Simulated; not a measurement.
# LiTi: two electronic states of one cell

An SCF can end in more than one state. 

Method: DFT, PBEsol, with U = 6.53 eV and J = 0.98 eV on Ti d, plane waves, PAW.

### 1 Geometry

It takes space group Pm-3m (No. 221, cubic). The conventional cell has a = 2.952 Å, b = 2.952 Å, c = 2.952 Å, α = 90.00°, β = 90.00°, γ = 90.00°. Li (site symmetry m-3m) is surrounded by 8 Ti at 2.56 Å. Ti (site symmetry m-3m) has 8 Li at 2.56 Å as nearest neighbours.

In its conventional cell, by symmetry (the run takes the cell typed in the input):

```cif
data_structure
_symmetry_space_group_name_H-M 'Pm-3m'
_symmetry_Int_Tables_number 221
_cell_length_a 2.9521
_cell_length_b 2.9521
_cell_length_c 2.9521
_cell_angle_alpha 90.000
_cell_angle_beta 90.000
_cell_angle_gamma 90.000
_cell_volume 25.73
loop_
_atom_site_label
_atom_site_type_symbol
_atom_site_symmetry_multiplicity
_atom_site_Wyckoff_symbol
_atom_site_fract_x
_atom_site_fract_y
_atom_site_fract_z
_atom_site_occupancy
Li1 Li 1 a 0.00000 0.00000 0.00000 1
Ti1 Ti 1 b 0.50000 0.50000 0.50000 1
```

The states: A, Ti3 up, Ti4 up (collinear spin); B, Ti3 up, Ti4 down (collinear spin). Each run reads its own saved solution as saved_state.

### 2 State A: the run

Input file input.yaml:

```yaml
crystal:
  lattice:
    - [2.95209585, 2.95209585, 0.0]
    - [0.0, 2.95209585, 2.95209585]
    - [2.95209585, 0.0, 2.95209585]
  atoms:
    - { symbol: Li, position: [0.0, 0.0, 0.0] }
    - { symbol: Li, position: [0.5, 0.5, 0.5] }
    - { symbol: Ti, position: [0.25, 0.25, 0.25], spin: 1.0 }
    - { symbol: Ti, position: [0.75, 0.75, 0.75], spin: 1.0 }
  symmetry: { detect: false, time_reversal: true }
kpoints:
  mp_grid: { grid: [7, 7, 7], shift: [0, 0, 0] }
magnetization:
  spin_polarized: true
scf:
  occupations: { method: fermi_dirac, width: 0.0855 }
  lower_state_search: "off"
  max_iter: 200
hamiltonian:
  pseudopotentials: { kind: paw }
  xc: pbesol
  hubbard:
    projectors: all-electron-ortho-atomic
    sites: [{ species: Ti, l: d, u: 6.53, j: 0.98 }]
basis:
  ecutwfc: 420
  fft_grid_basis: typed
output:
  forces: true
  stress: true
  eigenvalues: true
  bader: true
  populations: true
  elf: true
  write_potential: true
  volumetric_format: npy
  dos:
    e_range: [-12, 8]
    de: 0.05
    projected: { site_lists: { Li: [Li], Ti: [Ti] } }
checkpoint:
  read: saved_state
```

What it wrote:

```text
Warning: checkpoint.read: basis.xc_grid differs: saved 1, current 2 (points along each axis for each point of the dense box; where the key is left out runs that use forces, runs that use the stress, dielectric runs by a finite field, finite-displacement phonons, runs of phonons.displacement_patterns under a GGA or a meta-GGA, phonons by method: dfpt, dielectric runs by the response, runs on support functions, runs on PAW files under a meta-GGA or a hybrid on one, runs at kind: all_electron or under a hybrid on a GGA, runs under a text's formulas of a gradient, and runs on PAW files that evaluate rPW86 or Becke's exchange or LYP's correlation can take a finer level, which can go by the root key accuracy; a number is taken as typed: the saved number, typed, holds this deck to the state's level, where the deck is accepted there); the SCF iterates at this deck's level from the saved density; a trajectory continued from that state goes on on another energy surface; basis.xc_grid: 1, typed and accepted, keeps it on the saved one
Warning: RAYON_NUM_THREADS=1 ignored (pool sized by the plan → 1); use --threads N
Li: projections on atomic orbitals take those of the free atom 1s2 2s1, of charge +0.00 (hamiltonian.pseudopotentials.projection_atoms); the dataset's partial waves leave at most 8.9e-11 of an orbital's norm unspanned inside its sphere
Ti: projections on atomic orbitals take those of the free atom [Ne] 3s2 3p6 3d2 4s2, of charge +0.00 (hamiltonian.pseudopotentials.projection_atoms); the dataset's partial waves leave at most 4.1e-7 of an orbital's norm unspanned inside its sphere
Engine: dft, x86_64-unknown-linux-gnu
Pseudopotentials: kind: paw
Pseudopotential: Li, paw, valence charge 3, recommended cutoff 420 eV (normal), Li.paw
Pseudopotential: Ti, paw, valence charge 12, recommended cutoff 420 eV (normal), Ti.paw
Functional definition: PBEsol
  exchange = pbesol_x
  correlation = pbesol_c
Crystal: 4 atoms, lattice volume = 51.454 Å³
Basis set: ecut = 420 eV, 965 PW (Γ), exchange–correlation on 60×60×60 points (8 copies of the dense FFT grid, shifted against one another)
Bands: 20, of which v1, the nominal top of the filled ones, is band 15 counted from 1 (14 counted from 0)
Symmetry: 1 space group operations
k-points: 172 of 343 (time reversal used)
Non-local potential: Li, projectors of the file, l = 0: 3, l = 1: 2, l = 2: 1
Non-local potential: Ti, projectors of the file, l = 0: 3, l = 1: 2, l = 2: 3, l = 3: 1
PAW form: soft (Blöchl's): semilocal exchange-correlation on the pseudo side does not see the compensation charge
PAW frozen core: Ti, regenerated for the run's functional, and the local potential with it (the file was generated under x = pbe(κ = 0.804, μ = 0.2195149727645171), c = pbe(β = 0.06672455060314922))
PAW one-centre angular grid: Li, 110 points (default); XC on 64 Gauss nodes
PAW one-centre angular grid: Ti, 590 points (default); XC on 64 Gauss nodes
Initial density: read from a saved state, or passed on in memory by an earlier SCF of this step, an earlier step, the calling program or the single point that the run made first
Starting moments: Σ|m| = 2 μB on 2 of 4 sites; this step starts from the density that it was given
Initial wavefunctions: pseudopotential atomic-orbital guess
Functional: x = pbesol(κ = 0.804, μ = 0.12345679012345678), c = pbesol(β = 0.046)
iter 1 solved again at ethr=6.88e-6 eV; its pass at ethr=3.10e-3 eV (dr2=2.06e-3 eV) is discarded
SCF iter   1: F=—  HF=-5343.130720 eV  |F-HF|=—  |Δ(HF+E_count)|=         —  Δρ=6.77e-3 (↑6.77e-3 ↓3.85e-3)  dr2=2.03e-3  dr2_m=9.98e-3  M=3.379 μB ∫|m|=3.862 μB  β_m=1.00  ethr=6.88e-6  ⟨swp⟩=1.8  Hψ=37046  notcnv=0
preconditioner: auto → Kerker (q_TF=auto, 2.494 Å⁻¹)  [metal: Δε(μ)=0.014 eV  Ē_g=5.205 eV  σ=0.086 eV  W_gap=0.04  n_scr=14 (ndim 8)  ℏωp=16.4 eV  f_vac=0.000  D(μ)=1.46/eV (n_scr^D=14)]
spin=Collinear: Kerker preconditioning applied to the charge; magnetization (m = ρ↑ − ρ↓) channel mixes plain (no charge-response kernel on spin).
SCF iter   2: F=—  HF=-5343.237083 eV  |F-HF|=—  |Δ(HF+E_count)|=   1.06e-1  Δρ=2.33e-3 (↑2.33e-3 ↓1.98e-3)  dr2=7.33e-4  dr2_m=6.18e-5  M=3.380 μB ∫|m|=3.861 μB  β_m=1.00  ethr=6.75e-6  ⟨swp⟩=2.0  Hψ=13242  notcnv=0
SCF iter   3: F=—  HF=-5343.242473 eV  |F-HF|=—  |Δ(HF+E_count)|=   5.39e-3  Δρ=8.14e-4 (↑8.14e-4 ↓7.00e-4)  dr2=9.14e-5  dr2_m=8.96e-6  M=3.382 μB ∫|m|=3.863 μB  β_m=1.00  ethr=2.44e-6  ⟨swp⟩=2.0  Hψ=8740  notcnv=0
SCF iter   4: F=—  HF=-5343.243257 eV  |F-HF|=—  |Δ(HF+E_count)|=   7.84e-4  Δρ=1.04e-4 (↑1.04e-4 ↓7.45e-5)  dr2=7.32e-6  dr2_m=6.64e-7  M=3.384 μB ∫|m|=3.865 μB  β_m=1.00  ethr=3.05e-7  ⟨swp⟩=2.1  Hψ=10610  notcnv=0
SCF iter   5: F=—  HF=-5343.243280 eV  |F-HF|=—  |Δ(HF+E_count)|=   2.36e-5  Δρ=5.02e-5 (↑5.02e-5 ↓3.28e-5)  dr2=1.06e-6  dr2_m=4.78e-7  M=3.385 μB ∫|m|=3.866 μB  β_m=1.00  ethr=2.44e-8  ⟨swp⟩=2.0  Hψ=11202  notcnv=0
SCF iter   6: F=—  HF=-5343.243298 eV  |F-HF|=—  |Δ(HF+E_count)|=   1.77e-5  Δρ=4.02e-5 (↑4.02e-5 ↓1.88e-5)  dr2=7.31e-7  dr2_m=1.80e-7  M=3.386 μB ∫|m|=3.867 μB  β_m=1.00  ethr=3.54e-9  ⟨swp⟩=2.0  Hψ=8581  notcnv=0
SCF iter   7: F=—  HF=-5343.243312 eV  |F-HF|=—  |Δ(HF+E_count)|=   1.37e-5  Δρ=2.48e-5 (↑2.48e-5 ↓1.27e-5)  dr2=1.69e-7  dr2_m=1.13e-7  M=3.386 μB ∫|m|=3.868 μB  β_m=0.30  ethr=2.44e-9  ⟨swp⟩=2.0  Hψ=12121  notcnv=0
Mixer restart at iter 7: flushing history
spin-set hold released at iteration 7 (site moments contracting): the magnetisation degrees of freedom join the quasi-Newton model from the next iteration; the mixer history was flushed
SCF iter   8: F=—  HF=-5343.243323 eV  |F-HF|=—  |Δ(HF+E_count)|=   1.11e-5  Δρ=3.75e-5 (↑3.75e-5 ↓1.56e-5)  dr2=1.85e-7  dr2_m=2.61e-7  M=3.387 μB ∫|m|=3.868 μB  β_m=0.35  ethr=3.33e-10  ⟨swp⟩=8.7  Hψ=38343  notcnv=0
SCF iter   9: F=—  HF=-5343.243353 eV  |F-HF|=—  |Δ(HF+E_count)|=   3.05e-5  Δρ=6.04e-5 (↑6.04e-5 ↓1.59e-5)  dr2=4.62e-7  dr2_m=5.60e-7  M=3.388 μB ∫|m|=3.869 μB  β_m=0.27  ethr=5.62e-10  ⟨swp⟩=2.5  Hψ=12589  notcnv=0
SCF iter  10: F=—  HF=-5343.243378 eV  |F-HF|=—  |Δ(HF+E_count)|=   2.46e-5  Δρ=4.97e-5 (↑4.97e-5 ↓6.43e-6)  dr2=3.93e-7  dr2_m=3.06e-7  M=3.389 μB ∫|m|=3.870 μB  β_m=0.32  ethr=5.62e-10  ⟨swp⟩=2.7  Hψ=12781  notcnv=0
SCF iter  11: F=—  HF=-5343.243405 eV  |F-HF|=—  |Δ(HF+E_count)|=   2.69e-5  Δρ=3.36e-5 (↑3.36e-5 ↓5.55e-6)  dr2=2.04e-7  dr2_m=1.24e-7  M=3.389 μB ∫|m|=3.871 μB  β_m=0.66  ethr=5.62e-10  ⟨swp⟩=3.0  Hψ=13271  notcnv=0
SCF iter  12: F=—  HF=-5343.243436 eV  |F-HF|=—  |Δ(HF+E_count)|=   3.16e-5  Δρ=2.98e-5 (↑2.98e-5 ↓9.68e-6)  dr2=1.51e-7  dr2_m=1.31e-7  M=3.390 μB ∫|m|=3.872 μB  β_m=0.96  ethr=5.62e-10  ⟨swp⟩=3.2  Hψ=13785  notcnv=0
SCF iter  13: F=—  HF=-5343.243449 eV  |F-HF|=—  |Δ(HF+E_count)|=   1.26e-5  Δρ=2.05e-5 (↑2.05e-5 ↓6.75e-6)  dr2=1.05e-7  dr2_m=5.91e-8  M=3.390 μB ∫|m|=3.872 μB  β_m=0.98  ethr=5.02e-10  ⟨swp⟩=3.0  Hψ=13593  notcnv=0
SCF iter  14: F=—  HF=-5343.243454 eV  |F-HF|=—  |Δ(HF+E_count)|=   5.31e-6  Δρ=1.11e-5 (↑1.11e-5 ↓5.05e-6)  dr2=8.17e-8  dr2_m=1.18e-8  M=3.390 μB ∫|m|=3.872 μB  β_m=0.99  ethr=3.33e-10  ⟨swp⟩=10.2  Hψ=47127  notcnv=0
iter 15 did not close the SCF: its close was put off for a magnetic moment that had not settled (scf_convergence_deferred on its scf_iter line)
SCF iter  15: F=-5343.243455 eV  HF=-5343.243454 eV  |F-HF|=7.74e-8  |Δ(HF+E_count)|=   2.33e-7  Δρ=8.95e-6 (↑8.95e-6 ↓3.05e-6)  dr2=2.84e-8  dr2_m=8.93e-9  M=3.390 μB ∫|m|=3.872 μB  β_m=1.00  ethr=2.72e-10  ⟨swp⟩=8.5  Hψ=38618  notcnv=0
SCF iter  16: F=-5343.243455 eV  HF=-5343.243455 eV  |F-HF|=7.82e-8  |Δ(HF+E_count)|=   2.52e-7  Δρ=6.68e-6 (↑6.68e-6 ↓1.57e-6)  dr2=7.20e-9  dr2_m=5.59e-9  M=3.390 μB ∫|m|=3.872 μB  ethr=9.47e-11  ⟨swp⟩=5.1  Hψ=34123  notcnv=0
SCF 1 converged in 16 iterations: F = -5343.243455 eV  dr2 = 7.20e-9
SCF converged after 16 iterations
Magnetization: 3.3899 μB (16.6949 up, 13.3051 down)
Absolute magnetization: 3.9890 μB (∫|ρ↑−ρ↓|, with the PAW one-centre terms)
Spin contamination: 1.0397 ħ² per cell (⟨S²⟩ above its minimum at these occupations)
Per-site moments (μB) at R_I (Å): [(0.06222527585653366, 1.0545933752089787), (0.06222527483725497, 1.054593375208979), (1.795485972819245, 1.0545933752089791), (0.5590846703714961, 1.0545933752089787)]
Free energy (F): -5343.243455 eV
Harris-Foulkes:  -5343.243455 eV  (|F-HF|=7.82e-8)
Internal energy: -5343.207159 eV  (E = F + TS)
E sigma→0 (E₀):  -5343.225307 eV
Entropy (-TS):   -0.036296 eV (-9.074 meV/atom)
Fermi energy:    11.383582 eV
--- Per-component energies (eV) ---
  E_band       = -480.643549
  E_kinetic    = 606.668419
  E_local      = -2026.525781  (includes V_loc(G=0)·N_el)
  E_nonlocal   = -35.884658
  E_hartree    = 816.083648
  E_xc         = -217.181055
  E_vxc        = -273.890025  (∫ρ·V_xc dr)
  E_hubbard    = 3.071566  (on-site DFT+U / exact-exchange correction)
  E_vhub       = -10.328929  (the Hubbard potential's part of the band-sum identity)
  E_paw        = -2090.607019  (= ΣΔE_a)
  E_vpaw       = -372.849740  (= ΣTr[D̂ρ^β])
  E_aug_tail   = 0.000299  (compensation charges beyond the density's cutoff)
  E_ewald      = -2399.111347
  E_core_change = 0.278769  (= ΣΔE_core)
  E_smearing   = -0.036296  (= −TS)
  E_closure    = 0.000000  (closes the sum)
  Σ components = -5343.243455   (vs F -5343.243455, Δ=0.00e0)
--- DFT+U+J on-site energies (Liechtenstein; fll double counting; per corrected site; eV) ---
  site 2 (l=d): U=6.5300  J=0.9800  Tr N=2.9709  E_int=18.589003  E_dc=16.934390  E_U=1.654613
  site 3 (l=d): U=6.5300  J=0.9800  Tr N=2.9650  E_int=19.591654  E_dc=18.174700  E_U=1.416953
--- Forces (eV/Å), atoms counted from 1 ---
  atom   1  Li    -0.00238381     0.00259612     0.00235441
  atom   2  Li     0.00238381    -0.00259613    -0.00235440
  atom   3  Ti    -0.00000002    -0.00000001     0.00000000
  atom   4  Ti     0.00000001     0.00000003     0.00000000
  max |Σ_I F_I| component: 1.30e-8 eV/Å
--- Stress (GPa, compression-positive) ---
       41.761373       2.406331       2.412312
        2.406420      41.763859      -2.401471
        2.412205      -2.401496      41.770724
  P = ⅓ Tr σ = 41.7653 GPa (417.653 kbar)
--- Band table (eV; the first three rows and the last of 344) ---
  k-point 0 ↑: bands = ["-45.3397", "-45.0161", "-33.8916", "-33.8573", "-21.9131", "-21.9126", "-21.8043", "-21.6281", "-21.6272", "-21.0102", "4.8915", "7.5954", "7.5966", "7.6095", "8.9770", "8.9803", "14.2625", "14.2652", "15.7503", "15.9393"]
  k-point 1 ↑: bands = ["-45.3375", "-45.0178", "-33.8906", "-33.8563", "-21.9035", "-21.9017", "-21.8024", "-21.6420", "-21.6404", "-21.0166", "5.1336", "7.6368", "7.7027", "7.7484", "8.8618", "9.1391", "13.4369", "13.7527", "15.3807", "15.5040"]
  k-point 2 ↑: bands = ["-45.3325", "-45.0217", "-33.8857", "-33.8561", "-21.8765", "-21.8722", "-21.7977", "-21.6789", "-21.6757", "-21.0312", "5.8392", "7.7574", "7.9876", "8.1423", "8.5044", "9.4698", "11.7128", "12.7940", "14.5838", "14.7038"]
  k-point 171 ↓: bands = ["-44.4868", "-43.5949", "-33.8523", "-33.8446", "-21.0973", "-20.9046", "-20.8954", "-20.1255", "-20.1062", "-19.9768", "8.1576", "8.7520", "9.2670", "12.2134", "12.6579", "13.3496", "14.3264", "14.6888", "15.1960", "15.6891"]
Occupation matrices written to <dir>
--- Löwdin populations: 4 sites ---
  site symbol       q [e]    m [muB]
     0     Li      2.8444     0.0540
     1     Li      2.8444     0.0540
     2     Ti     11.8856     2.4246
     3     Ti     11.9017     0.7101
  spilling = 0.017464 (of n_electrons = 30.000000)
--- Bader charges: 4 sites ---
  site symbol  charge [e]  shift [e]    m [muB]
     0     Li      0.7318     0.0005     0.0181
     1     Li      0.7318     0.0005     0.0181
     2     Ti     -0.7311     0.0003     2.4707
     3     Ti     -0.7326     0.0004     0.8830
  estimated error of the sums over rays = 6.0e-4 e
```

It took 82 s on 1 thread of an x86-64 CPU, shared host; peak memory 0.79 GiB.

### 3 State A: levels and charges

Counts of states in windows (eV from the Fermi level; tetrahedra), total and projected:

```csv
from,to,total,up,down,Li s,Ti s,Ti d
-7.0,-6.0,0.04,0.04,0.00,0.01,0.02,0.00
-6.0,-5.0,0.48,0.41,0.07,0.12,0.27,0.08
-5.0,-4.0,0.81,0.56,0.25,0.17,0.41,0.22
-4.0,-3.0,3.10,2.47,0.64,0.27,0.45,2.28
-3.0,-2.0,2.85,1.80,1.04,0.30,0.31,2.10
-2.0,-1.0,1.33,0.88,0.46,0.27,0.28,0.68
-1.0,0.0,1.35,0.55,0.80,0.40,0.25,0.48
0.0,1.0,1.88,0.71,1.17,0.28,0.19,0.90
1.0,2.0,1.95,0.93,1.01,0.18,0.14,1.23
```

The bands computed are complete only to about 2.5 eV above the Fermi level.

Gathered by element (positive charge: electrons given up): Löwdin charges also hold the electrons that the projection spills.

```csv
element,atoms,Bader charge (e),Bader volume (Å³),Löwdin charge (e),"Bader moment, size (μB)"
Li,2,+0.73,3.1,+0.16,0.02
Ti,2,-0.73,22.5 to 22.7,+0.10 to +0.11,0.88 to 2.47
```

The Löwdin projection spills 1.7 % of the electrons and depends on the orbitals chosen; where it disagrees with Bader's partition, neither is an observable.

Eigenvalues of the corrected shells' occupation matrices:

```csv
atom,shell,spin,eigenvalues
Ti3,d,up,0.07 0.07 0.84 0.84 0.90
Ti3,d,down,0.04 0.04 0.04 0.08 0.08
Ti4,d,up,0.04 0.07 0.07 0.84 0.84
Ti4,d,down,0.03 0.03 0.08 0.08 0.87
```

The main site moments: Ti3 up, Ti4 up.

[end of part 1 of 2]
